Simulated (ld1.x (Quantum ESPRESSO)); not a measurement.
# Gold: generating and testing a TM potential, part 2 of 2

Aim: build the potential from the settings below, then test how well it stands in for the atom: other configurations, scattering, ghost states and the plane-wave cutoff that it needs.

ld1.x (Quantum ESPRESSO) 7.5; PBEsol, scalar-relativistic. Earlier steps stand in the parts before.

## (3) Transferability test

Au.test.in reads:

```
 &input
   title='Au', zed=79., rel=1, dft='PBESOL', iswitch=2,
   config='[Xe] 4f14 5d8 6s0 6p0'
 /
 &test
   file_pseudo='Au.UPF', nconf=8,
   configts(1)='5d8 6s0 6p0',
   configts(2)='5d10 6s1 6p0',
   configts(3)='5d10 6s0 6p0',
   configts(4)='5d9 6s0 6p0',
   configts(5)='5d9 6s2 6p0',
   configts(6)='5d9 6s1 6p0',
   configts(7)='5d10 6s0.5 6p0',
   configts(8)='5d9 6s1 6p1'
 /
```

Started as:

```bash
$ ld1.x < Au.test.in > Au.test.out
```

Au.test.out, the pseudopotential blocks:

```text
     ---------------------- Testing the pseudopotential ----------------------

     Au
     scalar relativistic calculation

     atomic number is 79.00   valence charge is 11.00
     dft =PBESOL   lsd =0 sic =0 latt =0  beta=0.20 tr2=1.0E-14
     mesh =1279 r(mesh) = 100.03820 xmin = -7.00 dx = 0.01250

     n l     nl             e AE (Ry)        e PS (Ry)    De AE-PS (Ry)
     3 2     5D   1( 8.00)       -2.98828       -2.98829        0.00001
     1 0     6S   1( 0.00)       -2.44354       -2.44355        0.00001
     2 1     6P   1( 0.00)       -1.72646       -1.72647        0.00000

     eps = 1.7E-15  iter = 13

     Etot =  -38008.483989 Ry,  -19004.241994 Ha, -517131.769223 eV
     Etotps =  -101.494862 Ry,     -50.747431 Ha,   -1380.907947 eV

     Ekin =      45.832219 Ry,      22.916110 Ha,     623.579109 eV
     Encl =    -136.038536 Ry,     -68.019268 Ha,   -1850.898577 eV
     Ehrt =      40.165900 Ry,      20.082950 Ha,     546.484906 eV
     Ecxc =     -51.454445 Ry,     -25.727222 Ha,    -700.073385 eV
     (Ecc =     -38.619879 Ry,     -19.309940 Ha,    -525.450226 eV)

     ---------------------- End of pseudopotential test ----------------------

     ---------------------- Testing the pseudopotential ----------------------

     Au
     scalar relativistic calculation

     atomic number is 79.00   valence charge is 11.00
     dft =PBESOL   lsd =0 sic =0 latt =0  beta=0.20 tr2=1.0E-14
     mesh =1279 r(mesh) = 100.03820 xmin = -7.00 dx = 0.01250

     n l     nl             e AE (Ry)        e PS (Ry)    De AE-PS (Ry)
     3 2     5D   1(10.00)       -0.50724       -0.50190       -0.00534  !
     1 0     6S   1( 1.00)       -0.42628       -0.43000        0.00372
     2 1     6P   1( 0.00)       -0.05160       -0.02050       -0.03110  !

     eps = 2.4E-15  iter = 10

     Etot =  -38013.230814 Ry,  -19006.615407 Ha, -517196.353070 eV
     Etotps =  -106.234825 Ry,     -53.117413 Ha,   -1445.398432 eV
     dEtot_ae =      -4.746825 Ry
     dEtot_ps =      -4.739963 Ry,   Delta E=      -0.006862 Ry

     Ekin =      49.061812 Ry,      24.530906 Ha,     667.519954 eV
     Encl =    -165.994111 Ry,     -82.997055 Ha,   -2258.464928 eV
     Ehrt =      63.972369 Ry,      31.986185 Ha,     870.388423 eV
     Ecxc =     -53.831130 Ry,     -26.915565 Ha,    -732.409830 eV
     (Ecc =     -38.619879 Ry,     -19.309940 Ha,    -525.450226 eV)
     Epseu=       0.556234 Ry,       0.278117 Ha,       7.567950 eV

     ---------------------- End of pseudopotential test ----------------------

     ---------------------- Testing the pseudopotential ----------------------

     Au
     scalar relativistic calculation

     atomic number is 79.00   valence charge is 11.00
     dft =PBESOL   lsd =0 sic =0 latt =0  beta=0.20 tr2=1.0E-14
     mesh =1279 r(mesh) = 100.03820 xmin = -7.00 dx = 0.01250

     n l     nl             e AE (Ry)        e PS (Ry)    De AE-PS (Ry)
     3 2     5D   1(10.00)       -1.12868       -1.12072       -0.00796  !
     1 0     6S   1( 0.00)       -0.97196       -0.97753        0.00557  !
     2 1     6P   1( 0.00)       -0.48608       -0.46884       -0.01724  !

     eps = 4.4E-15  iter =  9

     Etot =  -38012.537066 Ry,  -19006.268533 Ha, -517186.914144 eV
     Etotps =  -105.536191 Ry,     -52.768096 Ha,   -1435.893034 eV
     dEtot_ae =      -4.053077 Ry
     dEtot_ps =      -4.041329 Ry,   Delta E=      -0.011748 Ry

     Ekin =      49.959987 Ry,      24.979993 Ha,     679.740250 eV
     Encl =    -159.394612 Ry,     -79.697306 Ha,   -2168.674175 eV
     Ehrt =      57.357377 Ry,      28.678688 Ha,     780.386867 eV
     Ecxc =     -53.458943 Ry,     -26.729472 Ha,    -727.345976 eV
     (Ecc =     -38.619879 Ry,     -19.309940 Ha,    -525.450226 eV)

     ---------------------- End of pseudopotential test ----------------------

     ---------------------- Testing the pseudopotential ----------------------

     Au
     scalar relativistic calculation

     atomic number is 79.00   valence charge is 11.00
     dft =PBESOL   lsd =0 sic =0 latt =0  beta=0.20 tr2=1.0E-14
     mesh =1279 r(mesh) = 100.03820 xmin = -7.00 dx = 0.01250

     n l     nl             e AE (Ry)        e PS (Ry)    De AE-PS (Ry)
     3 2     5D   1( 9.00)       -2.01124       -2.00381       -0.00742  !
     1 0     6S   1( 0.00)       -1.67248       -1.67491        0.00244
     2 1     6P   1( 0.00)       -1.06545       -1.06562        0.00017

     eps = 6.8E-16  iter = 14

     Etot =  -38010.976112 Ry,  -19005.488056 Ha, -517165.676280 eV
     Etotps =  -103.983195 Ry,     -51.991598 Ha,   -1414.763444 eV
     dEtot_ae =      -2.492123 Ry
     dEtot_ps =      -2.488333 Ry,   Delta E=      -0.003790 Ry

     Ekin =      48.268511 Ry,      24.134256 Ha,     656.726553 eV
     Encl =    -148.464894 Ry,     -74.232447 Ha,   -2019.967790 eV
     Ehrt =      48.756535 Ry,      24.378267 Ha,     663.366449 eV
     Ecxc =     -52.543347 Ry,     -26.271674 Ha,    -714.888655 eV
     (Ecc =     -38.619879 Ry,     -19.309940 Ha,    -525.450226 eV)

     ---------------------- End of pseudopotential test ----------------------

     ---------------------- Testing the pseudopotential ----------------------

     Au
     scalar relativistic calculation

     atomic number is 79.00   valence charge is 11.00
     dft =PBESOL   lsd =0 sic =0 latt =0  beta=0.20 tr2=1.0E-14
     mesh =1279 r(mesh) = 100.03820 xmin = -7.00 dx = 0.01250

     n l     nl             e AE (Ry)        e PS (Ry)    De AE-PS (Ry)
     3 2     5D   1( 9.00)       -0.65941       -0.65757       -0.00184
     1 0     6S   1( 2.00)       -0.49323       -0.49364        0.00042
     2 1     6P   1( 0.00)       -0.07741       -0.06690       -0.01051  !

     eps = 3.7E-15  iter = 12

     Etot =  -38013.107863 Ry,  -19006.553931 Ha, -517194.680231 eV
     Etotps =  -106.118143 Ry,     -53.059072 Ha,   -1443.810890 eV
     dEtot_ae =      -4.623874 Ry
     dEtot_ps =      -4.623281 Ry,   Delta E=      -0.000593 Ry

     Ekin =      46.846616 Ry,      23.423308 Ha,     637.380686 eV
     Encl =    -163.112051 Ry,     -81.556026 Ha,   -2219.252511 eV
     Ehrt =      62.367262 Ry,      31.183631 Ha,     848.549832 eV
     Ecxc =     -53.448624 Ry,     -26.724312 Ha,    -727.205574 eV
     (Ecc =     -38.619879 Ry,     -19.309940 Ha,    -525.450226 eV)
     Epseu=       1.228653 Ry,       0.614327 Ha,      16.716677 eV

     ---------------------- End of pseudopotential test ----------------------

     ---------------------- Testing the pseudopotential ----------------------

     Au
     scalar relativistic calculation

     atomic number is 79.00   valence charge is 11.00
     dft =PBESOL   lsd =0 sic =0 latt =0  beta=0.20 tr2=1.0E-14
     mesh =1279 r(mesh) = 100.03820 xmin = -7.00 dx = 0.01250

     n l     nl             e AE (Ry)        e PS (Ry)    De AE-PS (Ry)
     3 2     5D   1( 9.00)       -1.30155       -1.29709       -0.00446
     1 0     6S   1( 1.00)       -1.05805       -1.05918        0.00112
     2 1     6P   1( 0.00)       -0.53816       -0.53218       -0.00597  !

     eps = 9.0E-15  iter = 10

     Etot =  -38012.337452 Ry,  -19006.168726 Ha, -517184.198260 eV
     Etotps =  -105.346720 Ry,     -52.673360 Ha,   -1433.315146 eV
     dEtot_ae =      -3.853463 Ry
     dEtot_ps =      -3.851858 Ry,   Delta E=      -0.001605 Ry

     Ekin =      47.525433 Ry,      23.762717 Ha,     646.616460 eV
     Encl =    -156.189689 Ry,     -78.094844 Ha,   -2125.068974 eV
     Ehrt =      55.600133 Ry,      27.800066 Ha,     756.478345 eV
     Ecxc =     -53.013585 Ry,     -26.506793 Ha,    -721.286573 eV
     (Ecc =     -38.619879 Ry,     -19.309940 Ha,    -525.450226 eV)
     Epseu=       0.730988 Ry,       0.365494 Ha,       9.945596 eV

     ---------------------- End of pseudopotential test ----------------------

     ---------------------- Testing the pseudopotential ----------------------

     Au
     scalar relativistic calculation

     atomic number is 79.00   valence charge is 11.00
     dft =PBESOL   lsd =0 sic =0 latt =0  beta=0.20 tr2=1.0E-14
     mesh =1279 r(mesh) = 100.03820 xmin = -7.00 dx = 0.01250

     n l     nl             e AE (Ry)        e PS (Ry)    De AE-PS (Ry)
     3 2     5D   1(10.00)       -0.80784       -0.80131       -0.00653  !
     1 0     6S   1( 0.50)       -0.69146       -0.69608        0.00461
     2 1     6P   1( 0.00)       -0.25666       -0.23124       -0.02542  !

     eps = 2.3E-15  iter = 10

     Etot =  -38012.952200 Ry,  -19006.476100 Ha, -517192.562334 eV
     Etotps =  -105.954020 Ry,     -52.977010 Ha,   -1441.577886 eV
     dEtot_ae =      -4.468211 Ry
     dEtot_ps =      -4.459158 Ry,   Delta E=      -0.009053 Ry

     Ekin =      49.497781 Ry,      24.748890 Ha,     673.451614 eV
     Encl =    -162.811059 Ry,     -81.405530 Ha,   -2215.157311 eV
     Ehrt =      60.702512 Ry,      30.351256 Ha,     825.899755 eV
     Ecxc =     -53.650773 Ry,     -26.825387 Ha,    -729.955957 eV
     (Ecc =     -38.619879 Ry,     -19.309940 Ha,    -525.450226 eV)
     Epseu=       0.307519 Ry,       0.153760 Ha,       4.184014 eV

     ---------------------- End of pseudopotential test ----------------------

     ---------------------- Testing the pseudopotential ----------------------

     Au
     scalar relativistic calculation

     atomic number is 79.00   valence charge is 11.00
     dft =PBESOL   lsd =0 sic =0 latt =0  beta=0.20 tr2=1.0E-14
     mesh =1279 r(mesh) = 100.03820 xmin = -7.00 dx = 0.01250

     n l     nl             e AE (Ry)        e PS (Ry)    De AE-PS (Ry)
     3 2     5D   1( 9.00)       -0.80869       -0.79214       -0.01655  !
     1 0     6S   1( 1.00)       -0.60217       -0.60037       -0.00180
     2 1     6P   1( 1.00)       -0.15298       -0.14326       -0.00972  !

     eps = 4.5E-15  iter = 18

     Etot =  -38012.675221 Ry,  -19006.337610 Ha, -517188.793837 eV
     Etotps =  -105.675917 Ry,     -52.837958 Ha,   -1437.794096 eV
     dEtot_ae =      -4.191232 Ry
     dEtot_ps =      -4.181055 Ry,   Delta E=      -0.010177 Ry

     Ekin =      47.447420 Ry,      23.723710 Ha,     645.555031 eV
     Encl =    -161.874517 Ry,     -80.937259 Ha,   -2202.415005 eV
     Ehrt =      60.884597 Ry,      30.442299 Ha,     828.377143 eV
     Ecxc =     -53.335719 Ry,     -26.667860 Ha,    -725.669428 eV
     (Ecc =     -38.619879 Ry,     -19.309940 Ha,    -525.450226 eV)
     Epseu=       1.202303 Ry,       0.601151 Ha,      16.358164 eV

     ---------------------- End of pseudopotential test ----------------------
```

The tests as a table, with energies relative to 5d8 6s0 6p0.

| valence configuration | charge | ΔE all-electron (eV) | error AE − PS (meV) |
| --- | --- | --- | --- |
| 5d10 6s1 6p0 | 0 | -64.584 | -93 |
| 5d10 6s0 6p0 | +1 | -55.145 | -160 |
| 5d9 6s0 6p0 | +2 | -33.907 | -52 |
| 5d9 6s2 6p0 | 0 | -62.911 | -8.1 |
| 5d9 6s1 6p0 | +1 | -52.429 | -22 |
| 5d10 6s0.5 6p0 | +0.5 | -60.793 | -123 |
| 5d9 6s1 6p1 | 0 | -57.025 | -138 |

## (4) Logarithmic derivatives

Taken from the files of the generation run. The phase is arctan(r·u′/u) with u = r·R, unwrapped, with energies in Ry. A pole is an energy at which the radial function vanishes at the test radius. The pseudo phase is shifted by a multiple of π to meet the all-electron one at the reference energy. Levels narrower than the energy grid can be missing from the poles. The last column is the largest difference on the grid between −1 and +1 Ry.

```tsv
channel	radius (bohr)	reference (Ry)	poles AE	poles PS	window around the reference with phases within 0.05 rad (Ry)	largest difference near zero (rad)
s	2.58	-2.44	-0.82	-0.87	below 1.1	0.044
p	2.58	-1.73	0.95	-2.81, 0.96	-2.5 to 3.3	0.007
d	2.58	-2.99	-2.74, 3.89	-2.74, 3.78	the whole range	0.044
```

Phases (rad) along the scan:

```csv
E (Ry),s AE,s PS,p AE,p PS
-5.00,1.283,1.282,1.332,4.461
-4.48,1.229,1.228,1.302,4.429
-3.96,1.133,1.131,1.261,4.383
-3.44,0.914,0.911,1.198,4.306
-2.92,0.179,0.175,1.087,4.004
-2.40,-0.976,-0.976,0.846,0.877
-1.88,-1.350,-1.352,0.170,0.172
-1.36,-1.491,-1.494,-0.827,-0.823
-0.84,-1.569,-1.575,-1.239,-1.233
-0.32,-1.623,-1.633,-1.404,-1.399
0.20,-1.669,-1.686,-1.492,-1.489
0.72,-1.715,-1.746,-1.550,-1.548
1.24,-1.769,-1.833,-1.594,-1.594
1.76,-1.843,-2.004,-1.631,-1.636
2.28,-1.963,-2.562,-1.668,-1.679
2.80,-2.217,-3.936,-1.708,-1.730
3.32,-2.907,-4.404,-1.758,-1.806
3.84,-3.877,-4.556,-1.829,-1.947
4.36,-4.280,-4.633,-1.949,-2.346
4.88,-4.444,-4.685,-2.215,-3.611
```

## (5) Cutoff and ghost test in a Bessel basis

A separate test, outside the generator: the pseudo-atom's Hamiltonian at the reference potential is diagonalised in spherical Bessel functions j_l(qr) that vanish at 20 bohr, with q² up to the cutoff.

All-electron valence levels (Ry): 6s -2.4435, 6p -1.7265, 5d -2.9883. The lowest levels of each channel (Ry) by cutoff; the last column sums, over occupied levels, occupation times the distance from the level at 400 Ry. A positive value at high cutoff is not a bound level.

```csv
cutoff (Ry),s #1,s #2,p #1,p #2,d #1,f #1,Σ f·Δε (mRy)
8,-3.3000,-2.4283,-1.7213,-0.7931,-1.9702,-0.6946,8144.9
12,-5.3898,-2.4308,-1.7262,-0.8106,-2.3593,-0.7101,5032.2
15,-6.1861,-2.4339,-1.7284,-1.4117,-2.5293,-0.7184,3672.4
21,-7.2514,-2.4417,-2.2924,-1.7261,-2.8277,-0.7259,1284.7
25,-7.4094,-2.4428,-2.6202,-1.7264,-2.8949,-0.7294,747.1
35,-7.5251,-2.4432,-2.8095,-1.7264,-2.9777,-0.7325,85.1
40,-7.5269,-2.4434,-2.8211,-1.7265,-2.9859,-0.7328,18.9
45,-7.5270,-2.4435,-2.8267,-1.7265,-2.9876,-0.7329,5.7
50,-7.5275,-2.4435,-2.8276,-1.7265,-2.9882,-0.7330,1.2
55,-7.5279,-2.4435,-2.8277,-1.7265,-2.9882,-0.7330,1.0
70,-7.5286,-2.4436,-2.8279,-1.7265,-2.9882,-0.7330,0.6
400,-7.5287,-2.4436,-2.8284,-1.7265,-2.9883,-0.7330,0.0
```

The sum stays within 10 mRy from 45 Ry and within 1 mRy from 55 Ry. The sum leaves out empty levels, which can need more. Ghost test: ghost states, bound below the all-electron valence or empty levels of the same l: s at -102.4 eV, p at -38.5 eV.

## (6) Results

What follows sums up all 2 parts.

| quantity | value |
| --- | --- |
| cutoffs for 10 and 1 mRy, occupied levels | 45 Ry and 55 Ry |
| bound ghosts | s at -102.43 eV, p at -38.48 eV |
| largest test error (AE − PS) | -160 meV, for 5d10 6s0 6p0 |
| largest phase difference near zero energy, channels read | 0.044 rad |

**Reading.** It has a bound ghost (s, p), a state that the atom doesn't have, and that rules the file out. The worst unpolarised test, 5d10 6s0 6p0, is off by 160 meV on 55.1 eV; by total energies transferability rates as fair for so large an energy. It counts as of middling hardness, with 45 Ry needed at the looser tolerance. Near zero energy the largest phase difference among the channels read is 0.04 rad, in the s channel. The pseudo curves have a pole with no partner nearby in the atom's: p at -2.81 Ry.

Run time: the run behind this took 1.9 s of wall time on one thread of Arm Neoverse V1. The machine was shared with other jobs.
